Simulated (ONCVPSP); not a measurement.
**Iridium: generating and testing an ONCV potential**

Aim: build the potential from the settings below, then test how well it stands in for the atom: other configurations, scattering, ghost states and the plane-wave cutoff that it needs.

Method: ONCVPSP 4.0.1.1 (patched build), PBEsol, scalar-relativistic.

## Step 1: Settings

Typed settings, in words:

* element: iridium (Ir, Z = 77)
* type: optimised norm-conserving Vanderbilt (ONCV)
* frozen core: [Xe] 4f14
* valence charge: 9
* reference configuration: 5d7 6s2
* partial waves: 6s: rc 2.55 bohr, ncon 3, nbas 6, qcut 2.8 1/bohr, 2 projectors, debl 3.4 Ha; p scattering state at 0.04 Ha: rc 2.40 bohr, ncon 5, nbas 9, qcut 3.5 1/bohr, 2 projectors, debl 0.9 Ha; 5d: rc 2.40 bohr, ncon 3, nbas 7, qcut 5.5 1/bohr, 2 projectors, debl 3.7 Ha
* local potential: polynomial inside 1.75 bohr (lpopt 4, dvloc0 6 Ha)
* core correction: Teter function fitted to the true core (icmod 2), fcfact 0.25

An earlier all-electron run gives the scale for the radii.

All-electron outer shells of the reference configuration (PBEsol, scalar-relativistic, ld1.x):

| shell | level (eV) | outermost node (bohr) | outermost maximum (bohr) |
| --- | --- | --- | --- |
| 5p | -54.72 | 0.54 | 1.01 |
| 5d | -7.18 | 0.59 | 1.31 |
| 6s | -6.37 | 1.17 | 2.38 |
| 6p | -1.18 | 1.39 | 3.43 |

## Step 2: Generating the potential

Ir.dat

```
# ATOM AND REFERENCE CONFIGURATION
# atsym  z   nc   nv     iexc    psfile
  Ir 77.00   12    2  -116133      upf
#
#   n    l    f
    1    0    2.00
    2    0    2.00
    2    1    6.00
    3    0    2.00
    3    1    6.00
    3    2   10.00
    4    0    2.00
    4    1    6.00
    4    2   10.00
    4    3   14.00
    5    0    2.00
    5    1    6.00
    5    2    7.00
    6    0    2.00
#
# PSEUDOPOTENTIAL AND OPTIMIZATION
# lmax
    2
#
#   l,   rc,      ep,       ncon, nbas, qcut
    0    2.55    0.00    3    6    2.80
    1    2.40    0.04    5    9    3.50
    2    2.40    0.00    3    7    5.50
#
# LOCAL POTENTIAL
# lloc, lpopt,  rc(5),   dvloc0
    4    4    1.75    6.00
#
# VANDERBILT-KLEINMAN-BYLANDER PROJECTORs
# l, nproj, debl
    0    2    3.40
    1    2    0.90
    2    2    3.70
#
# MODEL CORE CHARGE
# icmod, fcfact, rcfact
    2    0.25    1.10
#
# LOG DERIVATIVE ANALYSIS
# epsh1, epsh2, depsh
   -2.00    5.00    0.02
#
# OUTPUT GRID
# rlmax, drl
    6.00    0.01
#
# TEST CONFIGURATIONS
# ncnf
    4
# nvcnf
#   n    l    f
    2
    5    2    7.00
    6    0    1.00
#
    2
    5    2    7.00
    6    0    0.00
#
    2
    5    2    6.00
    6    0    0.00
#
    2
    5    2    8.00
    6    0    0.00
#
```

Launch:

```console
$ oncvpsp.x < Ir.dat > Ir.out
```

The output, Ir.out (without the consistency checks and plot data):

```text
ONCVPSP  (Optimized Norm-Conservinng Vanderbilt PSeudopotential)
scalar-relativistic version 4.0.1.1, modified

#   n    l    f        energy (Ha)
    1    0    2.00    -2.7970429E+03
    2    0    2.00    -4.8930546E+02
    2    1    6.00    -4.2508556E+02
    3    0    2.00    -1.1443757E+02
    3    1    6.00    -9.5663815E+01
    3    2   10.00    -7.5004539E+01
    4    0    2.00    -2.4400837E+01
    4    1    6.00    -1.8244058E+01
    4    2   10.00    -1.0687708E+01
    4    3   14.00    -2.2873270E+00
    5    0    2.00    -3.6028296E+00
    5    1    6.00    -2.0109442E+00
    5    2    7.00    -2.6371846E-01
    6    0    2.00    -2.3428292E-01

Reference configufation results
  iterations    27
  all-electron total energy (Ha)   -1.78225031D+04

Begin loop to  construct optimized pseudo wave functions
and semi-local pseudopoentials for all angular momenta

   Wellstate for l =  0  n =  9
     eigenvalue =   3.1657
     asymptotic potential =   3.6657
     half-point radius =  4.6680

Calculating optimized projector #   1

 for l=   0

    Fraction of norm inside rc  0.427363
    Optimizing pswf for qcut=   2.80 a_B^-1,  ecut=   3.91 Ha
    Residual kinetic energy error=  6.74D-04 Ha

    Energy error per electron        Cutoff
         Ha          eV             Ha
         0.01000     0.27211        2.37
         0.00100     0.02721        3.82
         0.00010     0.00272       12.03
         0.00001     0.00027       21.59

Calculating optimized projector #   2

 for l=   0

    Fraction of norm inside rc  0.139117
    Optimizing pswf for qcut=   2.80 a_B^-1,  ecut=   3.91 Ha
    Residual kinetic energy error=  2.33D-01 Ha

    Energy error per electron        Cutoff
         Ha          eV             Ha
         0.01000     0.27211       15.03
         0.00100     0.02721       20.48
         0.00010     0.00272       36.64
         0.00001     0.00027       71.50

WARNING wellstate: moderately localized bound state found for n= 6 l=  1
WARNING scattering state with energy  0.05000000
WARNING will be used for the first projector

   Wellstate for l =  1  n =  6
     eigenvalue =   0.0500
     asymptotic potential =   0.5500
     half-point radius =  4.9167

   Wellstate for l =  1  n =  7
     eigenvalue =   0.9500
     asymptotic potential =   1.4500
     half-point radius =  4.5929

Calculating optimized projector #   1

 for l=   1

    Fraction of norm inside rc  0.204515
    Optimizing pswf for qcut=   3.51 a_B^-1,  ecut=   6.15 Ha
    Residual kinetic energy error=  3.09D-03 Ha

    Energy error per electron        Cutoff
         Ha          eV             Ha
         0.01000     0.27211        1.19
         0.00100     0.02721       23.92
         0.00010     0.00272       43.02
         0.00001     0.00027       48.24

Calculating optimized projector #   2

 for l=   1

    Fraction of norm inside rc  0.235278
    Optimizing pswf for qcut=   3.51 a_B^-1,  ecut=   6.15 Ha
    Residual kinetic energy error=  6.73D-03 Ha

    Energy error per electron        Cutoff
         Ha          eV             Ha
         0.01000     0.27211        5.46
         0.00100     0.02721       28.99
         0.00010     0.00272       55.49
         0.00001     0.00027       61.62

   Wellstate for l =  2  n =  8
     eigenvalue =   3.4363
     asymptotic potential =   3.9363
     half-point radius =  4.1617

Calculating optimized projector #   1

 for l=   2

    Fraction of norm inside rc  0.842003
    Optimizing pswf for qcut=   5.50 a_B^-1,  ecut=  15.14 Ha
    Residual kinetic energy error=  2.05D-05 Ha

    Energy error per electron        Cutoff
         Ha          eV             Ha
         0.01000     0.27211       10.03
         0.00100     0.02721       12.20
         0.00010     0.00272       13.95
         0.00001     0.00027       21.83

Calculating optimized projector #   2

 for l=   2

    Fraction of norm inside rc  0.183299
    Optimizing pswf for qcut=   5.50 a_B^-1,  ecut=  15.14 Ha
    Residual kinetic energy error=  9.19D-04 Ha

    Energy error per electron        Cutoff
         Ha          eV             Ha
         0.01000     0.27211       12.45
         0.00100     0.02721       15.04
         0.00010     0.00272       39.15
         0.00001     0.00027       66.15

Construct Vanderbilt / Kleinmman-Bylander projectors

B matrix Hermiticity error, ll=   0
   1   2    1.7289E-04

  Orthonormal projector coefficients  4.8831E+00  1.0208E+00

B matrix Hermiticity error, ll=   1
   1   2    5.0757E-05

  Orthonormal projector coefficients -8.4765E+00  1.2442E+00

B matrix Hermiticity error, ll=   2
   1   2    3.0830E-04

  Orthonormal projector coefficients -4.8933E+00 -1.0742E+00

Model core correction analysis
  based on d2Exc/dn_idn_j

d2excae - all-electron derivatives

   -1.734341D-02   -1.053249D-02
   -1.053103D-02   -2.368876D-02

d2excps - pseudofunction derivatives with no core correction

   -2.821414D-02   -1.273678D-02
   -1.273541D-02   -2.394786D-02

rms 2nd derivative error    5.655927E-03

amplitude prefactor, scale prefactor
    4.0450    1.3476

d2excps - pseudofunction derivatives with core correction

   -2.026414D-02   -1.153276D-02
   -1.153131D-02   -2.374027D-02

rms 2nd derivative error    1.622838E-03

Pseudoatom total energy  -20.120374

Diagnostic tests using Vanderbilt-Kleinman-Bylander pseudopotentials
  1 or more projectors used as specified by nproj input data

   l    rcore       rmatch      e in        delta e   norm test  slope test

   0   2.5617087   2.6394878  -0.2342829   0.0000186   1.0000476   1.0003785
   0   2.5617087   2.6394878   3.1657171   0.0004385   1.0002224   1.0002224

   1   2.4129590   2.4862217   0.0500000   0.0000026   1.0001409   1.0001409
run_diag: lschvkbbe ERROR   2   2   1  60  9.49999993E-01  8.04999994E-01
   1   2.4129590   2.4862217   0.9500000  -0.1450000   0.0558007   0.0795519

   2   2.4129590   2.4862217  -0.2637185  -0.0000271   1.0000346   0.9999887
   2   2.4129590   2.4862217   3.4362815  -0.0000637   1.0000562   1.0000562

 Testing for bound ghosts
   n   l    E NL Schr. Eq   E Basis Diag.   E Cutoff

   1   0       -0.234264       -0.232951     19.09

       1                       -1.610666     67.37  WARNING - GHOST(-)
   2   1       -0.043191       -0.018417     67.37

   3   2       -0.263746       -0.263559     44.47

 Testing for highly-localized positive-energy ghosts
       l    <radius>/rc     E Basis Diag.   E Cutoff

       0        0.830174        4.520372     19.09  WARNING - GHOST(+)

Test configuration 0

   n   l     f        eae           eps        diff
   1   0  2.0000-2797.04286189
   2   0  2.0000 -489.30546027
   2   1  6.0000 -425.08556235
   3   0  2.0000 -114.43757125
   3   1  6.0000  -95.66381493
   3   2 10.0000  -75.00453852
   4   0  2.0000  -24.40083712
   4   1  6.0000  -18.24405828
   4   2 10.0000  -10.68770836
   4   3 14.0000   -2.28732697
   5   0  2.0000   -3.60282958
   5   1  6.0000   -2.01094417
   5   2  7.0000   -0.26371846   -0.26374558   -2.71D-05
   6   0  2.0000   -0.23428292   -0.23426429    1.86D-05

    Total energies and differences
      AE_ref= -1.78225031D+04  AE_tst= -1.78225031D+04  dif=  0.00D+00
      PS_ref= -2.01203739D+01  PS_tst= -2.01203739D+01  dif= -2.31D-13
      PSP excitation error=  2.31D-13

Test configuration 1

   n   l     f        eae           eps        diff
   1   0  2.0000-2797.35000062
   2   0  2.0000 -489.61024454
   2   1  6.0000 -425.39040683
   3   0  2.0000 -114.74279977
   3   1  6.0000  -95.96904681
   3   2 10.0000  -75.30957565
   4   0  2.0000  -24.70632355
   4   1  6.0000  -18.54951950
   4   2 10.0000  -10.99307103
   4   3 14.0000   -2.59271114
   5   0  2.0000   -3.90897825
   5   1  6.0000   -2.31816123
   5   2  7.0000   -0.56467799   -0.56479881   -1.21D-04
   6   0  1.0000   -0.50033700   -0.50042513   -8.81D-05

    Total energies and differences
      AE_ref= -1.78225031D+04  AE_tst= -1.78221382D+04  dif=  3.65D-01
      PS_ref= -2.01203739D+01  PS_tst= -1.97553481D+01  dif=  3.65D-01
      PSP excitation error= -1.48D-04

Test configuration 2

   n   l     f        eae           eps        diff
   1   0  2.0000-2797.69684865
   2   0  2.0000 -489.95387884
   2   1  6.0000 -425.73413189
   3   0  2.0000 -115.08673252
   3   1  6.0000  -96.31298425
   3   2 10.0000  -75.65329371
   4   0  2.0000  -25.05043961
   4   1  6.0000  -18.89358776
   4   2 10.0000  -11.33698778
   4   3 14.0000   -2.93654030
   5   0  2.0000   -4.25288652
   5   1  6.0000   -2.66250018
   5   2  7.0000   -0.89820945   -0.89916063   -9.51D-04

    Total energies and differences
      AE_ref= -1.78225031D+04  AE_tst= -1.78214952D+04  dif=  1.01D+00
      PS_ref= -2.01203739D+01  PS_tst= -1.91118171D+01  dif=  1.01D+00
      PSP excitation error= -6.95D-04

Test configuration 3

   n   l     f        eae           eps        diff
   1   0  2.0000-2798.21869141
   2   0  2.0000 -490.47753860
   2   1  6.0000 -426.25779585
   3   0  2.0000 -115.60785437
   3   1  6.0000  -96.83410418
   3   2 10.0000  -76.17489706
   4   0  2.0000  -25.57029326
   4   1  6.0000  -19.41337995
   4   2 10.0000  -11.85674261
   4   3 14.0000   -3.45536939
   5   0  2.0000   -4.76340622
   5   1  6.0000   -3.16332527
   5   2  6.0000   -1.35669650   -1.36005182   -3.36D-03

    Total energies and differences
      AE_ref= -1.78225031D+04  AE_tst= -1.78203716D+04  dif=  2.13D+00
      PS_ref= -2.01203739D+01  PS_tst= -1.79859565D+01  dif=  2.13D+00
      PSP excitation error= -2.99D-03

Test configuration 4

   n   l     f        eae           eps        diff
   1   0  2.0000-2797.24060239
   2   0  2.0000 -489.49630518
   2   1  6.0000 -425.27659157
   3   0  2.0000 -114.63019692
   3   1  6.0000  -95.85645181
   3   2 10.0000  -75.19652723
   4   0  2.0000  -24.59430207
   4   1  6.0000  -18.43744848
   4   2 10.0000  -10.88081570
   4   3 14.0000   -2.48076095
   5   0  2.0000   -3.80105689
   5   1  6.0000   -2.21689163
   5   2  8.0000   -0.48902072   -0.48872132    2.99D-04

    Total energies and differences
      AE_ref= -1.78225031D+04  AE_tst= -1.78221841D+04  dif=  3.19D-01
      PS_ref= -2.01203739D+01  PS_tst= -1.98010378D+01  dif=  3.19D-01
      PSP excitation error= -4.06D-04
```

It took 6.4 s on 1 thread of Neoverse-N1, shared host.

The projector energies used in the p channel were 0.050, 0.950 Ha; the program set a typed value aside.

All-electron and pseudo partial waves u(r) = r·R(r), from the program's wave files:

| r (bohr) | 5d AE | 5d PS | 6s AE | 6s PS |
| --- | --- | --- | --- | --- |
| 0.128 | 0.2414 | 0.0031 | -0.1319 | 0.0076 |
| 0.255 | -0.2124 | 0.0234 | 0.1118 | 0.0174 |
| 0.382 | -0.3843 | 0.0736 | 0.1716 | 0.0317 |
| 0.510 | -0.1854 | 0.1598 | -0.0480 | 0.0522 |
| 0.638 | 0.1254 | 0.2779 | -0.2451 | 0.0796 |
| 0.765 | 0.4035 | 0.4149 | -0.3158 | 0.1139 |
| 0.893 | 0.6094 | 0.5562 | -0.2751 | 0.1552 |
| 1.020 | 0.7387 | 0.6823 | -0.1658 | 0.2021 |
| 1.148 | 0.8074 | 0.7803 | -0.0250 | 0.2541 |
| 1.275 | 0.8307 | 0.8402 | 0.1189 | 0.3092 |
| 1.402 | 0.8233 | 0.8612 | 0.2519 | 0.3663 |
| 1.530 | 0.7959 | 0.8473 | 0.3675 | 0.4241 |
| 1.658 | 0.7565 | 0.8068 | 0.4620 | 0.4804 |
| 1.785 | 0.7109 | 0.7507 | 0.5354 | 0.5327 |
| 1.912 | 0.6625 | 0.6882 | 0.5900 | 0.5789 |
| 2.040 | 0.6133 | 0.6261 | 0.6284 | 0.6173 |
| 2.168 | 0.5653 | 0.5695 | 0.6525 | 0.6453 |
| 2.295 | 0.5196 | 0.5201 | 0.6647 | 0.6616 |
| 2.422 | 0.4765 | 0.4764 | 0.6672 | 0.6666 |
| 2.550 | 0.4358 | 0.4357 | 0.6619 | 0.6619 |
| 2.678 | 0.3979 | 0.3979 | 0.6503 | 0.6503 |
| 2.805 | 0.3632 | 0.3632 | 0.6339 | 0.6339 |
| 2.932 | 0.3312 | 0.3312 | 0.6139 | 0.6139 |
| 3.060 | 0.3015 | 0.3015 | 0.5909 | 0.5909 |
| 3.188 | 0.2744 | 0.2743 | 0.5660 | 0.5660 |
| 3.315 | 0.2496 | 0.2496 | 0.5400 | 0.5400 |

Densities times 4π (e/bohr³); a dash where the program caps the true core:

| r (bohr) | pseudo valence | true core | model core |
| --- | --- | --- | --- |
| 0.128 | 0.01105 | – | 11.44 |
| 0.382 | 0.2738 | – | 10.18 |
| 0.638 | 1.359 | – | 8.022 |
| 0.893 | 2.776 | – | 5.577 |
| 1.148 | 3.332 | 8.052 | 3.386 |
| 1.402 | 2.778 | 2.746 | 1.772 |
| 1.658 | 1.826 | 0.8749 | 0.7738 |
| 1.912 | 1.09 | 0.2735 | 0.2735 |
| 2.168 | 0.6601 | 0.0842 | 0.07114 |
| 2.422 | 0.4224 | 0.02622 | 0.01151 |
| 2.678 | 0.2725 | 0.008138 | 0.000504 |
| 2.932 | 0.177 | 0.002567 | 0.0001125 |
| 3.188 | 0.1149 | 0.000808 | 0.0002311 |

## Step 3: Transferability, from the output's test configurations

Energies count from the reference configuration 5d7 6s2; the error is all-electron less pseudo.

| valence configuration | charge | ΔE all-electron (eV) | error AE − PS (meV) |
| --- | --- | --- | --- |
| 5d7 6s1 | +1 | 9.929 | -4.0 |
| 5d7 6s0 | +2 | 27.425 | -19 |
| 5d6 6s0 | +3 | 57.999 | -81 |
| 5d8 6s0 | +1 | 8.679 | -11 |

## Step 4: Does it scatter like the atom?

Taken from the files of the generation run. The phase is arctan(r·R′/R) of the radial function R, unwrapped, with energies in Ha. A pole is an energy at which the radial function vanishes at the test radius. The pseudo phase is shifted by a multiple of π to meet the all-electron one at the reference energy. Levels narrower than the energy grid can be missing from the poles. The last column is the largest difference on the grid between −0.5 and +0.5 Ha.

```tsv
channel	radius (bohr)	reference (Ha)	poles AE	poles PS	window around the reference with phases within 0.05 rad (Ha)	largest difference near zero (rad)
s	2.59	-0.23	0.86	0.84, 4.44	below 2.5	0.003
p	2.44	0.05	-1.97, 2.16	-1.58, 2.17	-1.4 to 3.7	0.001
d	2.44	-0.26	0.02, 3.76	0.02, 3.76	below 1.1	0.005
```

Phases (rad) along the scan:

| E (Ha) | d AE | d PS | s AE | s PS |
| --- | --- | --- | --- | --- |
| -1.98 | 1.300 | 1.301 | 1.278 | 1.274 |
| -1.62 | 1.255 | 1.257 | 1.216 | 1.212 |
| -1.26 | 1.179 | 1.181 | 1.105 | 1.100 |
| -0.90 | 1.000 | 1.003 | 0.845 | 0.838 |
| -0.54 | 0.115 | 0.121 | 0.004 | -0.001 |
| -0.18 | -1.369 | -1.368 | -1.020 | -1.020 |
| 0.18 | -1.671 | -1.668 | -1.354 | -1.356 |
| 0.54 | -1.851 | -1.843 | -1.494 | -1.497 |
| 0.90 | -2.114 | -2.092 | -1.579 | -1.584 |
| 1.26 | -2.820 | -2.750 | -1.648 | -1.656 |
| 1.62 | -3.918 | -3.875 | -1.723 | -1.735 |
| 1.98 | -4.333 | -4.322 | -1.833 | -1.852 |
| 2.34 | -4.494 | -4.490 | -2.071 | -2.106 |
| 2.70 | -4.580 | -4.579 | -2.935 | -2.991 |
| 3.06 | -4.636 | -4.636 | -4.091 | -4.091 |
| 3.42 | -4.679 | -4.679 | -4.406 | -4.410 |
| 3.78 | -4.715 | -4.714 | -4.526 | -4.541 |
| 4.14 | -4.748 | -4.747 | -4.590 | -4.628 |
| 4.50 | -4.784 | -4.781 | -4.632 | -4.740 |
| 4.86 | -4.828 | -4.820 | -4.663 | -6.317 |

## Step 5: Plane-wave cutoff and ghosts

From the same output: the cutoffs (Ha) at which the residual kinetic energy of the hardest occupied pseudo-wave falls to 1 and 0.1 mHa per electron are 12 Ha and 14 Ha.

The program's own ghost test: GHOST(-) flagged for p at -43.8 eV; GHOST(+) flagged for s at 123.0 eV.

Cutoff (Ha) at which the first wave of each channel reaches a given error (Ha per electron):

| error | s | p | d |
| --- | --- | --- | --- |
| 1.0e-02 | 2.4 | 1.2 | 10.0 |
| 3.2e-03 | 3.1 | 6.0 | 11.1 |
| 1.0e-03 | 3.8 | 23.9 | 12.2 |
| 3.2e-04 | 6.3 | 39.0 | 13.1 |
| 1.0e-04 | 12.0 | 43.0 | 13.9 |
| 3.2e-05 | 14.6 | 46.0 | 14.8 |
| 1.0e-05 | 21.6 | 48.2 | 21.8 |

## Step 6: Results

| quantity | value |
| --- | --- |
| cutoffs for 1 and 0.1 mHa per electron, occupied waves | 12 Ha and 14 Ha |
| bound ghosts | p at -43.83 eV |
| GHOST(+) flags | s at 123 eV |
| largest test error (AE − PS) | -81 meV, for 5d6 6s0 |
| largest phase difference near zero energy, channels read | 0.005 rad |
| rms error of d²Exc/dn², without and with the model core | 5.66 and 1.62 mHa |
| projector energies reset by the program | p: 0.050, 0.950 Ha |

It has a bound ghost (p), a state that the atom doesn't have, and that rules the file out. By total energies transferability is fair: the largest error is 81 meV on 58.0 eV, for 5d6 6s0. That test lies far up in energy; among those under 40 eV, nearer to bonding, the largest error is 19 meV. By its cutoff, 12 Ha for the looser tolerance, it is soft on the atom at that tolerance. At the looser tolerance the 5d wave is the slowest; 6s needs 4 Ha. That counts occupied waves only; other projectors can need more. Near zero energy the phases of the channels with partial waves agree within 0.005 rad. The program also flags highly localised states, GHOST(+) (s). These are tests on the free atom; a crystal test is still owed.
